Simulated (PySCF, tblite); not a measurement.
# C6H5BrN2: geometry, infrared bands and NMR shifts

Wanted: the infrared bands and NMR shifts of C6H5BrN2 (`Cn1c(Br)ccc1C#N`), by calculation.

Programs: tblite 0.8.0 and PySCF 2.14.0, with density-fitted response routines of our own. Each step states its level of theory. These are calculated values for one molecule in the gas phase, unless marked as measured. Atoms count from 0, in the outputs and in this text.

**1. The starting structure**

14 atoms, charge 0, multiplicity 1; geometry from: force field or distance geometry start.

Bonds of the start (Å): C0–N1 1.43, N1–C2 1.38, C2–Br3 1.92, C2–C4 1.37, C4–C5 1.42, C5–C6 1.38, C6–C7 1.42, C7–N8 1.16, C6–N1 1.38, C0–H9 1.10, C0–H10 1.10, C0–H11 1.09, C4–H12 1.08, C5–H13 1.09.

**2. Geometry optimisation with GFN2-xTB**

The job: settings as JSON, then the geometry in Å.

```
{"job": {"kind": "relax", "xc": "GFN2-xTB", "basis": "xTB"}, "charge": 0, "multiplicity": 1}
C     -1.373000     1.183600     0.330400
N     -0.217300     0.390200     0.026700
C      1.010400     0.888500    -0.351400
Br     1.453800     2.733900    -0.614000
C      1.872800    -0.154300    -0.539000
C      1.157000    -1.343500    -0.262900
C     -0.124600    -0.984200     0.094200
C     -1.173000    -1.867300     0.470100
N     -2.046500    -2.577000     0.769600
H     -1.142600     1.859800     1.160800
H     -2.222700     0.547500     0.618000
H     -1.651500     1.748300    -0.564100
H      2.902900    -0.071800    -0.847300
H      1.553700    -2.354300    -0.313300
```

Command:

```console
OMP_NUM_THREADS=1 python probes_run.py task.json out
```

One launch serves the whole session: the jobs run in the order shown.

Standard output:

```text
step      E/eV     max force
  0    -688.07143    2.103
  1    -688.05356    5.040
  2    -688.13328    0.759
  3    -688.15478    0.670
  4    -688.17859    0.400
  5    -688.18807    0.256
  6    -688.19135    0.264
  7    -688.19686    0.274
  8    -688.20031    0.211
  9    -688.20294    0.141
 10    -688.20455    0.109
 11    -688.20572    0.090
 12    -688.20651    0.079
 13    -688.20712    0.055
 14    -688.20754    0.047
 15    -688.20785    0.038
 16    -688.20812    0.039
 17    -688.20834    0.036
 18    -688.20854    0.036
 19    -688.20877    0.037
 20    -688.20905    0.052
 21    -688.20935    0.053
 22    -688.20958    0.042
 23    -688.20973    0.036
 24    -688.20985    0.025
 25    -688.20996    0.032
 26    -688.21003    0.025
 27    -688.21005    0.012
 28    -688.21007    0.010
 29    -688.21009    0.015
 30    -688.21013    0.022
 31    -688.21016    0.022
 32    -688.21019    0.013
 33    -688.21021    0.012
 34    -688.21023    0.012
 35    -688.21024    0.009
```

Hardware: 1 thread of Arm Neoverse V2, shared host.

The steps of the relaxation: (not every step is listed) (the energy doesn't fall at every step)

| step | energy from step 0 (eV) | largest force (eV/Å) |
| --- | --- | --- |
| 0 | 0.0000 | 2.1026 |
| 1 | 0.0179 | 5.0396 |
| 2 | -0.0619 | 0.7591 |
| 3 | -0.0833 | 0.6698 |
| 4 | -0.1072 | 0.4004 |
| 5 | -0.1166 | 0.2559 |
| 6 | -0.1199 | 0.2637 |
| 7 | -0.1254 | 0.2737 |
| 8 | -0.1289 | 0.2115 |
| 10 | -0.1331 | 0.1089 |
| 12 | -0.1351 | 0.0785 |
| 14 | -0.1361 | 0.0474 |
| 16 | -0.1367 | 0.0395 |
| 18 | -0.1371 | 0.0363 |
| 20 | -0.1376 | 0.0521 |
| 22 | -0.1381 | 0.0422 |
| 24 | -0.1384 | 0.0254 |
| 26 | -0.1386 | 0.0253 |
| 28 | -0.1386 | 0.0105 |
| 30 | -0.1387 | 0.0218 |
| 31 | -0.1387 | 0.0225 |
| 32 | -0.1388 | 0.0130 |
| 33 | -0.1388 | 0.0122 |
| 34 | -0.1388 | 0.0122 |
| 35 | -0.1388 | 0.0088 |

Close pairs (by a distance rule), those that changed most:

| bond | before (Å) | after (Å) | change (Å) |
| --- | --- | --- | --- |
| C2–Br3 | 1.916 | 1.877 | -0.039 |
| N1–C2 | 1.378 | 1.353 | -0.025 |
| C6–C7 | 1.421 | 1.397 | -0.024 |
| C4–C5 | 1.415 | 1.397 | -0.018 |
| C7–N8 | 1.165 | 1.149 | -0.016 |
| C5–H13 | 1.087 | 1.072 | -0.015 |
| C2–C4 | 1.366 | 1.378 | +0.011 |
| C0–H10 | 1.100 | 1.089 | -0.011 |

The end geometry stands in the next job.

**3. Vibrational analysis with GFN2-xTB**

The job: settings as JSON, then the geometry in Å.

```
{"job": {"kind": "ir", "xc": "GFN2-xTB", "basis": "xTB"}, "charge": 0, "multiplicity": 1}
C     -1.359166     1.169753     0.324780
N     -0.192706     0.384760     0.030878
C      1.013614     0.858836    -0.356448
Br     1.302223     2.701769    -0.560380
C      1.894024    -0.183013    -0.549449
C      1.187919    -1.354988    -0.265146
C     -0.099356    -0.982357     0.091084
C     -1.175383    -1.793710     0.461044
N     -2.059293    -2.461353     0.764568
H     -1.157100     1.859224     1.147711
H     -2.173894     0.504684     0.606503
H     -1.656929     1.752345    -0.550065
H      2.916137    -0.097276    -0.857110
H      1.559233    -2.359146    -0.310136
```

Standard output:

```text
mode    cm-1     km/mol
  1      82.8      8.90
  2      94.6      0.38
  3     118.1      9.16
  4     194.7      1.28
  5     207.5      0.29
  6     231.8      0.19
  7     310.4      3.69
  8     368.3      1.12
  9     465.5     10.85
 10     540.4      1.82
 11     562.2      1.38
 12     602.7      6.91
 13     606.2      0.82
 14     738.4      1.59
 15     801.5     18.62
 16     832.7      0.05
 17     901.5      2.55
 18    1027.1      7.08
 19    1082.2      4.02
 20    1106.2      0.34
 21    1140.5      1.92
 22    1184.5      0.19
 23    1354.9     11.52
 24    1393.2     43.66
 25    1411.1      2.80
 26    1427.5     99.65
 27    1449.0     49.01
 28    1455.4     18.20
 29    1470.8      5.56
 30    1529.2     29.78
 31    2362.1    381.37
 32    2980.9      8.04
 33    2996.2     14.91
 34    3040.5      3.37
 35    3177.5      9.25
 36    3189.5      3.34
```

Hardware: 1 thread of Arm Neoverse V2, shared host.

Which atoms move in the most intense modes:

| cm⁻¹ | km/mol | atoms |
| --- | --- | --- |
| 802 | 18.6 | H12 46 %, H13 37 % |
| 1393 | 43.7 | N1 26 %, C4 18 %, C6 18 %, C2 17 % |
| 1428 | 99.7 | C6 30 %, C2 20 %, C4 19 %, N1 12 % |
| 1449 | 49.0 | N1 40 %, C2 21 %, C6 15 % |
| 1455 | 18.2 | H10 51 %, H9 22 %, H11 22 % |
| 1529 | 29.8 | C6 37 %, C5 25 %, C2 15 %, C4 13 % |
| 2362 | 381.4 | C7 61 %, N8 38 % |
| 2996 | 14.9 | H9 48 %, H11 48 % |

**4. Shielding tensors: PBE0/pcSseg-1**

Settings changed since step 3:

```diff
@@ -1,2 +1,2 @@
-{"job": {"kind": "ir", "xc": "GFN2-xTB", "basis": "xTB"}, "charge": 0, "multiplicity": 1}
+{"job": {"kind": "nmr", "xc": "PBE0", "basis": "pcSseg-1"}, "charge": 0, "multiplicity": 1}
 C     -1.359166     1.169753     0.324780
```

With the program's defaults for keys left out, this is: GIAO PBE0/pcSseg-1 NMR shielding, non-relativistic, gas phase.

Standard output:

```text
coarse grid: 61016 points
cycle   1  E = -2914.1849551506  dE =  5.867e-01  |g| = 8.675e-01  |ddm| = 3.971e+00
cycle   2  E = -2913.9713446081  dE =  2.136e-01  |g| = 1.169e+00  |ddm| = 1.676e+00
cycle   3  E = -2914.2262057063  dE = -2.549e-01  |g| = 4.372e-01  |ddm| = 1.428e+00
cycle   4  E = -2914.2645791714  dE = -3.837e-02  |g| = 1.065e-01  |ddm| = 3.788e-01
cycle   5  E = -2914.2664266411  dE = -1.847e-03  |g| = 4.717e-02  |ddm| = 1.311e-01
cycle   6  E = -2914.2669365890  dE = -5.099e-04  |g| = 9.984e-03  |ddm| = 4.406e-02
cycle   7  E = -2914.2669560700  dE = -1.948e-05  |g| = 2.750e-03  |ddm| = 1.174e-02
cycle   8  E = -2914.2669577225  dE = -1.653e-06  |g| = 6.531e-04  |ddm| = 2.543e-03
final grid: 129168 points
cycle   9  E = -2914.2669549020  dE =  7.792e-08  |g| = 9.735e-04  |ddm| = 1.940e-03
cycle  10  E = -2914.2669543414  dE =  5.607e-07  |g| = 1.887e-03  |ddm| = 2.228e-03
cycle  11  E = -2914.2669550772  dE = -7.358e-07  |g| = 3.442e-04  |ddm| = 1.610e-03
cycle  12  E = -2914.2669551010  dE = -2.382e-08  |g| = 2.589e-05  |ddm| = 2.856e-04
cycle  13  E = -2914.2669551012  dE = -1.482e-10  |g| = 7.040e-06  |ddm| = 3.189e-05
converged SCF energy = -2914.2669551012

GIAO shielding tensors (ppm)
atom      isotropic    diamagn.    paramagn.     s11        s22        s33       span
  0 C      151.856     244.372     -92.516    134.162    139.012    182.395     48.233
  1 N       79.787     333.144    -253.357    -22.244     94.303    167.301    189.545
  2 C       59.131     249.765    -190.634     -1.944     84.960     94.377     96.322
  3 Br    2130.599    3120.680    -990.081   1547.246   1984.704   2859.848   1312.603
  4 C       67.855     251.929    -184.074     -4.234     58.384    149.415    153.649
  5 C       59.710     250.723    -191.012    -21.510     39.574    161.067    182.577
  6 C       76.180     251.136    -174.957     15.859     85.427    127.254    111.395
  7 C       68.980     258.111    -189.131    -46.061    -37.515    290.516    336.577
  8 N      -58.904     341.336    -400.240   -243.676   -142.377    209.342    453.019
  9 H       28.109      28.289      -0.180     22.681     27.247     34.400     11.719
 10 H       27.523      29.272      -1.749     21.382     28.326     32.861     11.480
 11 H       28.107      28.288      -0.181     22.668     27.266     34.386     11.719
 12 H       25.202      30.864      -5.662     21.273     25.779     28.554      7.282
 13 H       24.640      30.711      -6.071     22.003     25.151     26.766      4.763
```

Wall time 31 s (1 thread of Arm Neoverse V2, shared host); peak memory 0.87 GiB.

Shifts follow as δ = σ(reference) − σ, with reference shieldings (ppm) from runs at the same level and on the same kind of geometry: 1H TMS 31.72, 13C TMS 186.9, 15N NH3 267.7, 79Br HBr 2622. The references are single molecules in the gas phase, so shifts against H2O, NH3, PH3, H3PO4 or CFCl3 are not on the usual liquid scales and can be off by tens of ppm. Atoms listed in one row are averaged.

| atoms | environment | σ (ppm) | δ (ppm) | δ scaled to CDCl3 |
| --- | --- | --- | --- | --- |
| C2 | aromatic carbon bearing bromine | 59.1 | 127.8 | 108.0 |
| C5 | aromatic CH | 59.7 | 127.2 | 122.2 |
| C4 | aromatic CH | 67.9 | 119.1 | 114.3 |
| C7 | nitrile carbon | 69.0 | 117.9 | 113.2 |
| C6 | substituted aromatic carbon next to a ring nitrogen | 76.2 | 110.7 | 106.2 |
| C0 | methyl carbon bonded to N | 151.9 | 35.1 | 32.3 |
| H13 | hydrogen on an aromatic CH | 24.64 | 7.08 | 6.78 |
| H12 | hydrogen on an aromatic CH | 25.20 | 6.52 | 6.25 |
| H9, H10, H11 | hydrogen on a methyl carbon bonded to N | 27.91 | 3.80 | 3.69 |
| N8 | nitrile nitrogen | -58.9 | 326.6 | – |
| N1 | pyrrole-type ring nitrogen | 79.8 | 187.9 | – |
| Br3 | bromine bonded to C | 2131 | 491 | – |

The scaled column applies a straight-line fit of computed shieldings to shifts measured in CDCl3, with any fitted terms for Cl, Br or S neighbours (root-mean-square error 0.16 ppm for H, 1.9 ppm for C).

The run also stored atomic charges by several schemes (e):

| atoms | Mulliken | IAO | Hirshfeld | ESP fit |
| --- | --- | --- | --- | --- |
| C0 | -0.04 | -0.32 | -0.06 | -0.43 |
| N1 | -0.70 | -0.05 | 0.00 | 0.41 |
| C2 | 0.25 | -0.02 | 0.03 | -0.26 |
| Br3 | -0.07 | 0.05 | 0.03 | 0.04 |
| C4 | -0.07 | -0.22 | -0.09 | -0.14 |
| C5 | -0.10 | -0.18 | -0.07 | -0.24 |
| C6 | 0.27 | -0.01 | 0.02 | -0.19 |
| C7 | 0.09 | 0.12 | 0.07 | 0.40 |
| N8 | -0.24 | -0.24 | -0.22 | -0.46 |

Mayer bond orders: C0–N1 0.92, N1–C2 1.16, C2–Br3 1.04, C2–C4 1.39, C4–C5 1.42, C5–C6 1.37, C6–C7 1.03, C7–N8 2.98, C6–N1 1.04.

Ring of atoms N1, C2, C4, C5, C6: NICS(0) -14.0, NICS(1) -10.7, NICS(1)zz -26.1 ppm (means of both faces).

**5. What came out**

| quantity | value |
| --- | --- |
| strongest single infrared mode (GFN2-xTB) | 2362 cm⁻¹, 381 km/mol |
| zero-point energy (GFN2-xTB) | 60.7 kcal/mol |
| 13C shifts against TMS (PBE0/pcSseg-1) | 127.8, 127.2, 119.1, 117.9, 110.7, 35.1 ppm |
| 1H shifts against TMS (PBE0/pcSseg-1, means over atoms taken as alike) | 7.08, 6.52, 3.80 ppm |
| 15N shifts against NH3 (PBE0/pcSseg-1) | 326.6, 187.9 ppm |
| 79Br shifts against HBr (PBE0/pcSseg-1) | 491 ppm |

What this shows: Relaxing lowered the energy by 0.139 eV in 35 steps; the close pair that moved most is C2–Br3, from 1.916 to 1.877 Å. All 36 modes are real, so the xTB geometry is a minimum. The strongest single mode, at 2362 cm⁻¹, moves mainly C7 and N8. GFN2-xTB is a fitted tight-binding method: band positions and strengths are rough. Its intensities can rank the bands wrongly. C2 stands next to heavy halogen, whose spin-orbit shielding this run leaves out, so the computed shift lies too far downfield, most of all for carbon beside Br or I. At PBE0/pcSseg-1: The largest span, 1313 ppm, is at Br3, where the paramagnetic term is -990 ppm. NICS(1)zz of -26 ppm above the planar ring from N1 marks a diatropic (aromatic) ring current. Spin-orbit coupling is left out, which matters for shieldings and couplings at and beside the heavy atoms.
